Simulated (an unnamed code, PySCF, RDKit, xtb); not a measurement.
**Solving AlBSiO+, step by step**

Given the formula AlBSiO+ (charge +1, odd number of electrons) and nothing else, which arrangement of the atoms is the most stable in the gas at 298.15 K, and what are its properties?

Plan: many cheap relaxations first (GFN2-xTB), then density-functional screening, relaxation at B3LYP/6-31G*, vibrations and a final energy. The numbers are computed, not measured.

7 further runs of the same task are left out: 1 for a known fault of the program, 6 set aside as unsound or not needed.

### Step 1. Candidates

A program enumerates the bonding patterns with one Lewis structure each (two rings at most, one unusual centre or charged pair), with their diastereomers. O–O, O–halogen and N–halogen bonds and N–N–N chains are not drawn. That gives 22 candidates.

c051 O1[B]2[Al][Si+]12; c103 [O][B]1[Al+][Si]1; c241 [Al][B]1[O+]=[Si]1; c244 [O]/B=[Si+]/[Al]; c265 [Al][Si+]1[B]O1; c297 B1=[Si]2[Al][O+]12; c301 [B]1[Al]2[O][Si+]12; c356 B#[Si][Al+][O]; c467 [O][Al]1[B]=[Si+]1; c517 [Al][O+]1B=[Si]1; c519 [B+]=[Si]1[O][Al]1; c520 [O][Al+][B]=[Si]; c524 [B+]1O[Si][Al]1; c585 [B+]=[Si]([O])[Al]; c655 [B]=[Si+][O][Al]; c695 O=[Si+][B][Al]; c775 O=[Si]1[B+][Al]1; c777 [O]/B=[Si+]\[Al]; c798 [B]1=[Si+][O][Al]1; c799 [Al]1[B]2[Si][O+]12; c801 B1=[Si+][Al][O]1; c969 [B]1[O+]2[Si][Al]12.

Candidates are built by distance geometry, with a force field where one applies, in up to four conformers (letters a to d). 16 starts with atoms placed at random are added, to find patterns that the rules miss.

### Step 2. Cheap relaxation of all starts

All 59 starts are relaxed the same way. One of them, c949 (atoms placed at random), in full:

Input file start.xyz:

```xyz
4
c949
Al     1.476200     0.436650     0.937240
B      0.152240    -1.449220    -0.544160
O     -0.508720     0.470780     0.240370
Si    -1.066420    -0.031140    -1.426410
```

Launch:

```console
xtb start.xyz --gfn 2 --opt --chrg 1 --uhf 1
```

Standard output (excerpt; [...] marks lines left out):

```text
* xtb version 6.7.1
[...]
          :  # basis functions                  28          :
[...]
          :  # electrons                        15          :
[...]
          :  Hamiltonian                  GFN2-xTB          :
[...]
          :  net charge                          1          :
          :  unpaired electrons                  1          :
[...]
   *** convergence criteria satisfied after 23 iterations ***
[...]
   *** GEOMETRY OPTIMIZATION CONVERGED AFTER 13 ITERATIONS ***
[...]
   *** convergence criteria satisfied after 3 iterations ***
[...]
         ::                     SUMMARY                     ::
         :::::::::::::::::::::::::::::::::::::::::::::::::::::
         :: total energy              -7.588550532098 Eh    ::
         :: gradient norm              0.000250342010 Eh/a0 ::
         :: HOMO-LUMO gap              1.125232899665 eV    ::
         ::.................................................::
         :: SCC energy                -7.620986610084 Eh    ::
         :: -> isotropic ES            0.115916581193 Eh    ::
         :: -> anisotropic ES         -0.003796865891 Eh    ::
         :: -> anisotropic XC         -0.012652627896 Eh    ::
         :: -> dispersion             -0.002314323021 Eh    ::
         :: repulsion energy           0.032436077986 Eh    ::
         :: add. restraining           0.000000000000 Eh    ::
         :: total charge               1.000000000000 e     ::
         :::::::::::::::::::::::::::::::::::::::::::::::::::::
[...]
         8        1.0000           -0.5219205             -14.2022 (HOMO)
         9                         -0.4805689             -13.0769 (LUMO)
[...]
     #   Z          covCN         q      C6AA      α(0)
     1  13 Al       1.624     0.531   184.101    33.267
     2   5 B        2.603     0.221    18.580     7.313
     3   8 O        2.278    -0.354    19.930     6.029
     4  14 Si       1.712     0.602   175.533    28.163
[...]
     #   Z sym  total        # sym  WBO       # sym  WBO       # sym  WBO
 ---------------------------------------------------------------------------
     1  13 Al   1.763 --     2 B    0.746     3 O    0.734     4 Si   0.283
     2   5 B    2.655 --     3 O    1.011     4 Si   0.897     1 Al   0.746
     3   8 O    2.530 --     2 B    1.011     4 Si   0.785     1 Al   0.734
     4  14 Si   1.965 --     2 B    0.897     3 O    0.785     1 Al   0.283
 ---------------------------------------------------------------------------
[...]
molecular dipole:
                 x           y           z       tot (Debye)
 q only:       -0.015      -0.590      -0.592
   full:       -0.070       0.109      -0.240       0.693
molecular quadrupole (traceless):
[...]
          | TOTAL ENERGY               -7.588550532098 Eh   |
          | GRADIENT NORM               0.000250342010 Eh/α |
          | HOMO-LUMO GAP               1.125232899665 eV   |
           -------------------------------------------------
[...]
```

### Step 3. The minima found

50 of the 59 relaxations converged; 40 ended on a minimum already found. 10 distinct structures remain:

```tsv
label	start	SMILES after	spin	energy (kcal/mol)	note
c799a	drawn	[Al][O][B][Si] ‡	doublet	0.0	bonds changed
c517a	drawn and random	[B]1[O][Al][Si]1 ‡	doublet	5.9	bonds changed
c244b	drawn	[O][B][Si][Al] ‡	doublet	17.7	
c220	random and drawn	[B+]1O[Si][Al]1	doublet	23.0	
c949	random and drawn	[Al]1[B]2[Si][O+]12	doublet	25.7	
c655b	drawn	[B]=[Si+][O][Al]	doublet	44.0	
c585a	drawn	[B]1=[Si+][O][Al]1	doublet	46.3	bonds changed
c448	random and drawn	O=[Si+][B][Al]	doublet	53.5	
c520a	drawn	[O][Al][B][Si] ‡	doublet	70.9	
c356a	drawn	[B][Si][Al][O] ‡	doublet	86.8
```

‡ marks the bonded skeleton alone, with all bonds drawn single: no Lewis structure was assigned that passes a check against the bond lengths.

GFN2-xTB has no spin polarisation, so it can't rank spin states and is rough for open shells.

### Step 4. Screening with a density functional

A choice of the minima (the low ones first, few conformers of a pattern, up to a cap) and the lowest that fell apart get a single point at r2SCAN-D4/def2-SVP on the tight-binding geometry, and one at HF/STO-3G for comparison. The first, c799a:

Input file input.yaml:

```yaml
crystal:
  periodic: [false, false, false]
  atoms:
    - {symbol: Al, position_ang: [-4.232027, -0.358975, 0.158242]}
    - {symbol: B, position_ang: [-2.064818, -0.765716, 2.161373]}
    - {symbol: O, position_ang: [-3.079105, -0.564170, 1.439752]}
    - {symbol: Si, position_ang: [-1.443000, -0.821746, 3.970320]}
basis:
  gaussian:
    orbitals: def2-SVP
scf:
  lower_state_search: off
hamiltonian:
  xc: r2scan
  dispersion: d4
output: {orbitals: {seedname: orbitals}}
total_charge: 1
magnetization:
  spin_polarized: true
  initial_magnetization: 1
```

Launch:

```console
dft run input.yaml --threads 1 --pin off --max-ram 2610MiB --events-out events.jsonl --progress --plain --runs-dir runs
```

Standard output (excerpt; [...] marks lines left out):

```text
Warning: RAYON_NUM_THREADS=1 ignored (pool sized by the plan → 1); use --threads N
Functional definition: r2SCAN
  name "r2SCAN"
[...]
686 factors; their error is unknown
[...]
mean field -17179.62144022 eV, -631.3394431625 hartree, gradient 3.4e-6 eV, S^2 0.760284; 0 other end points of the search recorded, 0 dependent functions left out
reference -17179.62145479 eV, -631.3394436980 hartree; 20, 19 occupied and 44, 45 virtual orbitals, 686 factors
Total energy: -17179.64939929 eV, -631.3404706394 hartree
Checks for a lower state left out: stability, starts, cluster_reference, orbital_swaps, neighbouring_geometries, increment
```

Wall time 5.7 s (1 thread of Intel Xeon Platinum 8259CL at 2.50GHz (Skylake/Cascade Lake), shared host).

Relative energies in kcal/mol, each column from its lowest structure that stays in one piece:

```tsv
label	SMILES	spin	GFN2-xTB	HF/STO-3G	r2SCAN-D4/def2-SVP
c799a	[Al][O][B][Si] ‡	doublet	0.0	0.0	0.0
c517a	[B]1[O][Al][Si]1 ‡	doublet	5.9	34.9	14.3
c244b	[O][B][Si][Al] ‡	doublet	17.7	24.9	28.6
c220	[B+]1O[Si][Al]1	doublet	23.0	52.4	35.1
```

‡ marks the bonded skeleton alone, with all bonds drawn single: no Lewis structure was assigned that passes a check against the bond lengths.

### Step 5. Patterns that tight binding lost

Some ordinary bonding patterns rearranged or fell apart under GFN2-xTB. Their starts are relaxed at r2SCAN-D4/def2-SVP instead (label ending in r). The first, c051ar:

Input file input.yaml:

```yaml
crystal:
  periodic: [false, false, false]
  atoms:
    - symbol: Al
      position_ang: [-1.199070, -0.246254, 3.532319]
    - symbol: B
      position_ang: [-1.141165, -1.345193, 1.774607]
    - symbol: O
      position_ang: [-0.657974, 0.062606, 1.758796]
    - symbol: Si
      position_ang: [-2.385480, 0.294430, 1.803293]
basis:
  gaussian: {orbitals: def2-SVP}
total_charge: 1
magnetization: {spin_polarized: true, initial_magnetization: 1}
hamiltonian: {xc: r2scan, dispersion: d4}
relax: {f_tol: 0.01}
output: {orbitals: {seedname: orbitals}}
```

Launch:

```console
dft run input.yaml --threads 1 --pin off --max-ram 2610MiB --events-out events.jsonl --progress --plain --runs-dir runs
```

Standard output (excerpt; [...] marks lines left out):

```text
Warning: RAYON_NUM_THREADS=1 ignored (pool sized by the plan → 1); use --threads N
[...]
[... 2 set-up lines as earlier in the session ...]
[...]
686 factors; their error is unknown
[...]
mean field -17176.09997532 eV, -631.2100317142 hartree, gradient 2.5e-5 eV, S^2 0.991786; 7 other end points of the search recorded, 0 dependent functions left out
[...]
reference -17176.09998757 eV, -631.2100321644 hartree; 20, 19 occupied and 44, 45 virtual orbitals, 686 factors
relax step   1: F+E_penalty+E_count = -17176.11958018 eV  Δ(F+E_penalty+E_count) = +0.000e0 eV  max|allowed force component| = 4.771e0 eV/Å  Δτ_max = 0.0000 Å  (167 SCF iters, accepted)
[...]
relax step   5: F+E_penalty+E_count = -17178.29995847 eV  Δ(F+E_penalty+E_count) = -1.111e-1 eV  max|allowed force component| = 8.151e-1 eV/Å  Δτ_max = 0.1990 Å  (53 SCF iters, accepted)
[...]
relax step  17: F+E_penalty+E_count = -17178.97237794 eV  Δ(F+E_penalty+E_count) = -5.263e-4 eV  max|allowed force component| = 4.326e-3 eV/Å  Δτ_max = 0.0108 Å  (58 SCF iters, accepted)
686 factors; their error is unknown
[...]
mean field -17178.94682774 eV, -631.3146516111 hartree, gradient 1.1e-5 eV, S^2 0.774644; 10 other end points of the search recorded, 0 dependent functions left out
[...]
reference -17178.94684091 eV, -631.3146520950 hartree; 20, 19 occupied and 44, 45 virtual orbitals, 686 factors
Total energy: -17178.97239111 eV, -631.3155910476 hartree
Atom 0 at    -1.491396    -0.549974     4.105879 Å, force     0.003088    -0.000758    -0.004299 eV/Å
Atom 1 at    -0.555164    -0.898112     2.101946 Å, force    -0.002586    -0.000619     0.004324 eV/Å
Atom 2 at    -0.980640    -0.365380     0.998387 Å, force    -0.000838     0.002105     0.002106 eV/Å
Atom 3 at    -2.356489     0.579055     1.662803 Å, force     0.000336    -0.000728    -0.002130 eV/Å
Dipole moment:    -0.154155     0.026771     0.503147 e Å
```

It took 2.2 min on 1 thread of Intel Xeon Platinum 8259CL at 2.50GHz (Skylake/Cascade Lake), shared host.

Energies at r2SCAN-D4/def2-SVP after that relaxation, from the lowest structure of the screen (which was not relaxed at this level):

```tsv
label	SMILES	spin	energy (kcal/mol)
c051ar	[B]1[O][Si][Al]1 ‡	doublet	15.6
```

‡ marks the bonded skeleton alone, with all bonds drawn single: no Lewis structure was assigned that passes a check against the bond lengths.

### Step 6. Refinement at B3LYP/6-31G*

3 candidates are relaxed at B3LYP/6-31G* (chosen among the lowest in one piece). The first, c799a:

Input file input.yaml:

```yaml
crystal:
  periodic: [false, false, false]
  atoms:
    - {symbol: Al, position_ang: [-4.232027, -0.358975, 0.158242]}
    - {symbol: B, position_ang: [-2.064818, -0.765716, 2.161373]}
    - {symbol: O, position_ang: [-3.079105, -0.564170, 1.439752]}
    - {symbol: Si, position_ang: [-1.443000, -0.821746, 3.970320]}
basis:
  gaussian:
    orbitals: 6-31G_st_-spherical.json
total_charge: 1
magnetization:
  spin_polarized: true
  initial_magnetization: 1
hamiltonian:
  xc: {name: B3LYP}
relax:
  f_tol: 0.003
```

The basis set 6-31G* is read from a file made from the Basis Set Exchange's data (not shown).

Launch:

```console
dft run input.yaml --threads 1 --pin off --max-ram 2610MiB --events-out events.jsonl --progress --plain --runs-dir runs
```

Standard output (excerpt; [...] marks lines left out):

```text
Warning: RAYON_NUM_THREADS=1 ignored (pool sized by the plan → 1); use --threads N
[...]
Functional definition: B3LYP
  name "B3LYP"
[...]
633 factors; integrals over basis functions are off by at most 3.0e-4 eV
[...]
mean field -17189.83430231 eV, -631.7147589218 hartree, gradient 2.8e-7 eV, S^2 0.752719; 5 other end points of the search recorded, 0 dependent functions left out
[...]
reference -17189.83453304 eV, -631.7147674010 hartree; 20, 19 occupied and 44, 45 virtual orbitals, 633 factors
relax step   1: F+E_penalty+E_count = -17189.83430231 eV  Δ(F+E_penalty+E_count) = +0.000e0 eV  max|allowed force component| = 2.246e0 eV/Å  Δτ_max = 0.0000 Å  (176 SCF iters, accepted)
[...]
relax step   3: F+E_penalty+E_count = -17190.38333616 eV  Δ(F+E_penalty+E_count) = -2.674e-1 eV  max|allowed force component| = 8.423e-1 eV/Å  Δτ_max = 0.1944 Å  (116 SCF iters, accepted)
[...]
relax step   9: F+E_penalty+E_count = -17190.44735262 eV  Δ(F+E_penalty+E_count) = -8.507e-6 eV  max|allowed force component| = 1.355e-3 eV/Å  Δτ_max = 0.0028 Å  (237 SCF iters, accepted)
633 factors; integrals over basis functions are off by at most 3.9e-4 eV
[...]
mean field -17190.44735262 eV, -631.7372881052 hartree, gradient 2.2e-10 eV, S^2 0.752701; 6 other end points of the search recorded, 0 dependent functions left out
[...]
reference -17190.44759430 eV, -631.7372969866 hartree; 20, 19 occupied and 44, 45 virtual orbitals, 633 factors
Total energy: -17190.44759430 eV, -631.7372969866 hartree
Atom 0 at    -4.263707    -0.365857    -0.135696 Å, force     0.000094     0.000003    -0.000179 eV/Å
Atom 1 at    -2.351771    -0.687019     2.400590 Å, force     0.001075     0.000159     0.000754 eV/Å
Atom 2 at    -3.096661    -0.561784     1.411427 Å, force    -0.001355    -0.000014    -0.000897 eV/Å
Atom 3 at    -1.106811    -0.895948     4.053366 Å, force     0.000186    -0.000148     0.000321 eV/Å
Dipole moment:    -0.081188     0.013588    -0.107458 e Å
```

It took 3.8 min on 1 thread of Intel Xeon Platinum 8259CL at 2.50GHz (Skylake/Cascade Lake), shared host.

Energy change by step (eV): 0.0000, -0.2816, -0.5490, -0.5224, -0.5984, -0.6130, -0.6130, -0.6130, -0.6131.

After the run. Bond lengths: Al1–O3 1.948 Å, B2–O3 1.245 Å, B2–Si4 2.080 Å. Angles: Al1–O3–B2 180.0°, O3–B2–Si4 180.0°.

### Step 7. After refinement

```tsv
label	spin	r2SCAN-D4/def2-SVP (kcal/mol)	B3LYP/6-31G*, relaxed (kcal/mol)	time	note
c517a	doublet	14.3	0.0	4.2 min	same minimum as c799a
c799a	doublet	0.0	0.0	3.8 min	
c051ar	doublet	15.6	25.7	79 s	rearranged to [Al][B]1[O][Si]1 ‡
```

‡ marks the bonded skeleton alone, with all bonds drawn single: no Lewis structure was assigned that passes a check against the bond lengths.

c517a: Bond lengths: Al1–O3 1.948 Å, B2–O3 1.245 Å, B2–Si4 2.080 Å. Angles: Al1–O3–B2 179.9°, O3–B2–Si4 180.0°.

c799a: Bond lengths: Al1–O3 1.948 Å, B2–O3 1.245 Å, B2–Si4 2.080 Å. Angles: Al1–O3–B2 180.0°, O3–B2–Si4 180.0°.

c051ar: Bond lengths: Al1–B2 2.412 Å, B2–O3 1.310 Å, O3–Si4 1.773 Å. Angles: Al1–B2–O3 147.8°, B2–O3–Si4 87.0°. A long bond or contact: B2–Si4 2.148 Å.

### Step 8. Vibrations and thermal terms

The lowest few in one piece go on as finalists. Harmonic vibrations at B3LYP/6-31G* test each finalist and give the zero-point energy and the thermal terms. The first, c799a:

Input file input.yaml:

```yaml
crystal:
  periodic: [false, false, false]
  atoms:
    - {symbol: Al, position_ang: [0.000000, 0.000000, -2.603082]}
    - {symbol: B, position_ang: [0.000000, 0.000000, 0.589314]}
    - {symbol: O, position_ang: [0.000000, 0.000000, -0.655269]}
    - {symbol: Si, position_ang: [0.000000, 0.000000, 2.669037]}
basis:
  gaussian:
    orbitals: 6-31G_st_-spherical.json
total_charge: 1
magnetization:
  spin_polarized: true
  initial_magnetization: 1
hamiltonian:
  xc: {name: B3LYP}
scf:
  lower_state_search: off
phonons: {}
```

The basis set 6-31G* is read from a file made from the Basis Set Exchange's data (not shown).

Launch:

```console
dft run input.yaml --threads 1 --pin off --max-ram 2610MiB --events-out events.jsonl --progress --plain --runs-dir runs
```

Standard output (excerpt; [...] marks lines left out):

```text
Warning: RAYON_NUM_THREADS=1 ignored (pool sized by the plan → 1); use --threads N
[... 2 set-up lines as earlier in the session ...]
[...]
632 factors; integrals over basis functions are off by at most 5.5e-4 eV
[...]
mean field -17190.44735226 eV, -631.7372880917 hartree, gradient 8.8e-6 eV, S^2 0.752701; 0 other end points of the search recorded, 0 dependent functions left out
[...]
reference -17190.44759453 eV, -631.7372969951 hartree; 20, 19 occupied and 44, 45 virtual orbitals, 632 factors
[...]
632 factors; integrals over basis functions are off by at most 5.5e-4 eV
mean field -17190.44735187 eV, -631.7372880777 hartree, gradient 1.7e-6 eV, S^2 0.752701; 0 other end points of the search recorded, 0 dependent functions left out
[...]
reference -17190.44759415 eV, -631.7372969811 hartree; 20, 19 occupied and 44, 45 virtual orbitals, 632 factors
[...]
632 factors; integrals over basis functions are off by at most 5.5e-4 eV
[...]
632 factors; integrals over basis functions are off by at most 5.5e-4 eV
mean field -17190.44732270 eV, -631.7372870054 hartree, gradient 2.2e-6 eV, S^2 0.752700; 0 other end points of the search recorded, 0 dependent functions left out
[...]
reference -17190.44756494 eV, -631.7372959076 hartree; 20, 19 occupied and 44, 45 virtual orbitals, 632 factors
Total energy: -17190.44759453 eV, -631.7372969951 hartree
Atom 0 at     0.000000     0.000000    -2.603082 Å, force    -0.000000    -0.000000    -0.000086 eV/Å
Atom 1 at     0.000000     0.000000     0.589314 Å, force     0.000000    -0.000000     0.001327 eV/Å
Atom 2 at     0.000000     0.000000    -0.655269 Å, force     0.000000     0.000000    -0.001618 eV/Å
Atom 3 at     0.000000     0.000000     2.669037 Å, force    -0.000000    -0.000000     0.000377 eV/Å
Dipole moment:     0.000000    -0.000000    -0.135366 e Å
Vibrations: 70.59 72.58 261.14 284.81 286.31 491.32 1767.70 cm⁻¹, zero-point energy 0.200510 eV
Checks for a lower state left out: stability, starts, cluster_reference, orbital_swaps, neighbouring_geometries, increment
```

Run time: 54 s. Hardware: 1 thread of Intel Xeon Platinum 8259CL at 2.50GHz (Skylake/Cascade Lake), shared host.

### Step 9. Zero-point energy and free-energy terms

At 298.15 K and 1 atm, ideal gas, rigid rotor and harmonic oscillator:

```tsv
label	SMILES	spin	point group	lowest mode (cm⁻¹)	zero-point (kcal/mol)	G − E (kcal/mol)
c799a	[Al][O][B][Si] ‡	doublet	C∞v	71	4.6	-13.1
c051ar	[Al][B]1[O][Si]1 ‡	doublet	Cs	99	4.1	-14.8
```

‡ marks the bonded skeleton alone, with all bonds drawn single: no Lewis structure was assigned that passes a check against the bond lengths.

### Step 10. Energies at the top level

Each finalist gets a single point at CCSD(T)/def2-SVP.

c799a, CCSD(T)/def2-SVP:

Input file input.yaml:

```yaml
crystal:
  periodic: [false, false, false]
  atoms:
    - symbol: Al
      position_ang: [0.000000, 0.000000, -2.603082]
    - symbol: B
      position_ang: [0.000000, 0.000000, 0.589314]
    - symbol: O
      position_ang: [0.000000, 0.000000, -0.655269]
    - symbol: Si
      position_ang: [0.000000, 0.000000, 2.669037]
basis:
  gaussian: {orbitals: def2-SVP}
total_charge: 1
magnetization: {spin_polarized: true, initial_magnetization: 1}
correlation: {method: ccsd_t, frozen_orbitals: {B: 1, Si: 5, O: 1, Al: 5}}
scf: {omitted_lower_state_checks: [cluster_reference]}
```

Launch:

```console
dft run input.yaml --threads 1 --pin off --max-ram 2610MiB --events-out events.jsonl --progress --plain --runs-dir runs
```

Standard output (excerpt; [...] marks lines left out):

```text
Warning: RAYON_NUM_THREADS=1 ignored (pool sized by the plan → 1); use --threads N
Functional definition: HF
  name "HF"
[...]
596 factors; integrals over basis functions are off by at most 9.7e-4 eV
[...]
mean field -17141.43402559 eV, -629.9360815593 hartree, gradient 5.0e-6 eV, S^2 0.804737; 11 other end points of the search recorded, 0 dependent functions left out
12 core orbitals not correlated: weight in the atoms' cores, before any rotation towards them, 1.000 or more for the frozen orbitals, at most 0.000 for the correlated occupied ones
reference -17141.43402559 eV, -629.9360815593 hartree; 8, 7 occupied and 44, 45 virtual orbitals, 596 factors
second order -9.02455476 eV of doubles, -0.00000000 eV of singles
cycle   1  -9.42460709 eV  change   -4.0e-1 eV  update   1.2e-1
[...]
cycle  15  -10.06380737 eV  change   -5.6e-6 eV  update   1.4e-5
perturbative correction -0.33165891 eV, -0.0121882401 hartree
Total energy: -17151.82949188 eV, -630.3181078989 hartree
Checks for a lower state left out: cluster_reference
```

Wall time 8.4 s (1 thread of Intel Xeon Platinum 8259CL at 2.50GHz (Skylake/Cascade Lake), shared host).

### Step 11. c799a at MP2/def2-TZVPP

Input file input.yaml:

```yaml
crystal:
  periodic: [false, false, false]
  atoms:
    - {symbol: Al, position_ang: [0.000000, 0.000000, -2.603082]}
    - {symbol: B, position_ang: [0.000000, 0.000000, 0.589314]}
    - {symbol: O, position_ang: [0.000000, 0.000000, -0.655269]}
    - {symbol: Si, position_ang: [0.000000, 0.000000, 2.669037]}
basis:
  gaussian:
    orbitals: def2-TZVPP
total_charge: 1
magnetization:
  spin_polarized: true
  initial_magnetization: 1
correlation:
  method: mp2
  frozen_orbitals: {B: 1, Si: 5, O: 1, Al: 5}
```

Launch:

```console
dft run input.yaml --threads 1 --pin off --max-ram 2610MiB --events-out events.jsonl --progress --plain --runs-dir runs
```

Standard output (excerpt; [...] marks lines left out):

```text
Warning: RAYON_NUM_THREADS=1 ignored (pool sized by the plan → 1); use --threads N
[... 2 set-up lines as earlier in the session ...]
[...]
913 factors; integrals over basis functions are off by at most 1.3e-3 eV
[...]
mean field -17149.70342526 eV, -630.2399763916 hartree, gradient 2.5e-6 eV, S^2 0.822777; 11 other end points of the search recorded, 0 dependent functions left out
12 core orbitals not correlated: weight in the atoms' cores, before any rotation towards them, 1.000 or more for the frozen orbitals, at most 0.000 for the correlated occupied ones
reference -17149.70342526 eV, -630.2399763916 hartree; 8, 7 occupied and 126, 127 virtual orbitals, 913 factors
second order -11.14051883 eV of doubles, -0.00000000 eV of singles
Total energy: -17160.84394408 eV, -630.6493829072 hartree
```

It took 27 s on 1 thread of Intel Xeon Platinum 8259CL at 2.50GHz (Skylake/Cascade Lake), shared host.

[end of part 1 of 2]
